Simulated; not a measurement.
Debugging a geometry optimisation of C3H8OSi, SMILES CC[SiH]1CO1 (unnamed code through its Python package).

`c3h8osi.py`
```python
"""Geometry optimisation of C3H8OSi."""

import itertools

import dft
from ase import Atoms
from ase.data import atomic_numbers, covalent_radii
import numpy as np

atoms = Atoms(["C", "C", "Si", "C", "O", "H", "H", "H", "H", "H", "H", "H", "H"], positions=[
    (-1.5177, 0.8393, 0.8265),
    (-0.067, 0.6399, 0.7449),
    (0.4365, -0.9198, -0.0696),
    (1.6681, -0.847, -1.5152),
    (0.1868, -0.9935, -1.6972),
    (-1.7727, 1.8536, 1.3107),
    (-2.0466, 0.0965, 1.3836),
    (-1.973, 0.9412, -0.1923),
    (0.3976, 1.5082, 0.2649),
    (0.3351, 0.6727, 1.7912),
    (0.1444, -2.2278, 0.5918),
    (2.2286, -1.7203, -1.6708),
    (2.0003, 0.1223, -1.7538),
])
mol = dft.Crystal.molecule_from_ase(atoms)

calculation = mol.calculation().functional("hf")
symbols = [site.symbol for site in mol.cartesian_sites]
start = np.array([site.position_ang for site in mol.cartesian_sites], dtype=float)
data = calculation.relax(force_tolerance=0.005, max_steps=30).run().report
end = np.array(data["positions_ang"])

print(f"E = {data['free_energy_ev']:.6f} eV = {data['free_energy_ev'] / 27.211386246:.7f} Ha")
print("converged:", data["converged"], " doubts:", data["published_state_doubts"] or "none")

# pairs closer than 1.2 times the sum of covalent radii, before or after
radius = [covalent_radii[atomic_numbers[s]] for s in symbols]
span = lambda where, i, j: np.linalg.norm(where[i] - where[j])
bonded = [(i, j) for i, j in itertools.combinations(range(len(symbols)), 2) if min(span(start, i, j), span(end, i, j)) < 1.2 * (radius[i] + radius[j])]
print("pair        before    after (A)")
for i, j in bonded:
    print(f"{symbols[i]}{i}-{symbols[j]}{j}".ljust(10), f"{span(start, i, j):8.4f} {span(end, i, j):8.4f}")
with open("c3h8osi_opt.xyz", "w") as handle:
    handle.write(f"{len(symbols)}\nrelaxed C3H8OSi\n")
    handle.writelines(f"{s:2s} {x:11.6f} {y:11.6f} {z:11.6f}\n" for s, (x, y, z) in zip(symbols, end))
```

```console
$ python c3h8osi.py
Traceback (most recent call last):
  File "c3h8osi.py", line 30, in <module>
    data = calculation.relax(force_tolerance=0.005, max_steps=30).run().report
           ~~~~~~~~~~~~~~~~~~~~~~~~~~~~~~~~~~~~~~~~~~~~~~~~~~~~~~~~~~^^
  ...
dft.RefusalError: crystal.periodic: [false, false, false] — plane waves serve no molecule in free space; run it in a periodic box (the manual's SCF settings, § Molecules in a box). Leave crystal.periodic out and type crystal.lattice, kpoints, scf.occupations.method, an open shell's moments and, for an ion, output.charged_corrections. Or set basis.gaussian
$ echo $?
1
```
(Library frames cut from the traceback.)

Find the fault and give the corrected script.

The fault: no basis is stated. The cap on steps that the faulty run carried goes too. Mended:

```diff
--- before
+++ after
@@ -26,6 +26,6 @@
 
-calculation = mol.calculation().functional("hf")
+calculation = mol.calculation().basis(gaussian="def2-SVP").functional("hf")
 symbols = [site.symbol for site in mol.cartesian_sites]
 start = np.array([site.position_ang for site in mol.cartesian_sites], dtype=float)
-data = calculation.relax(force_tolerance=0.005, max_steps=30).run().report
+data = calculation.relax(force_tolerance=0.005).run().report
 end = np.array(data["positions_ang"])
```

After the fix:

```console
$ python c3h8osi.py
E = -13110.276575 eV = -481.7937777 Ha
converged: True  doubts: none
pair        before    after (A)
C0-C1        1.4666   1.5349
C0-H5        1.1525   1.0912
C0-H6        1.0686   1.0924
C0-H7        1.1206   1.0917
C1-Si2       1.8302   1.8701
C1-H8        1.0955   1.0932
C1-H9        1.1214   1.0956
Si2-C3       1.9005   1.8121
Si2-O4       1.6483   1.6593
Si2-H10      1.4945   1.4735
C3-O4        1.4996   1.4542
C3-H11       1.0493   1.0873
C3-H12       1.0521   1.0876
```

File `c3h8osi_opt.xyz` afterwards:
```text
13
relaxed C3H8OSi
C    -1.609032    0.864172    0.924397
C    -0.097633    0.711461    0.704370
Si    0.414107   -0.852670   -0.183765
C     1.740009   -0.920528   -1.417040
O     0.349788   -0.879703   -1.841606
H    -1.834805    1.789705    1.456438
H    -2.015607    0.040142    1.515101
H    -2.149198    0.889777   -0.023919
H     0.289782    1.555816    0.128029
H     0.422804    0.733281    1.668183
H    -0.029724   -2.079551    0.501099
H     2.239054   -1.846146   -1.693297
H     2.300855   -0.040456   -1.723290
```

Notes:
- Total energies depend on the basis set; only differences at equal settings carry meaning.
- The end point is the stationary point reached from this start; no frequency run checks that it is a minimum, and the basis set is modest.
- Timing: 44 s on 1 thread of Arm Neoverse V1, on a shared host, peak memory 0.31 GiB.
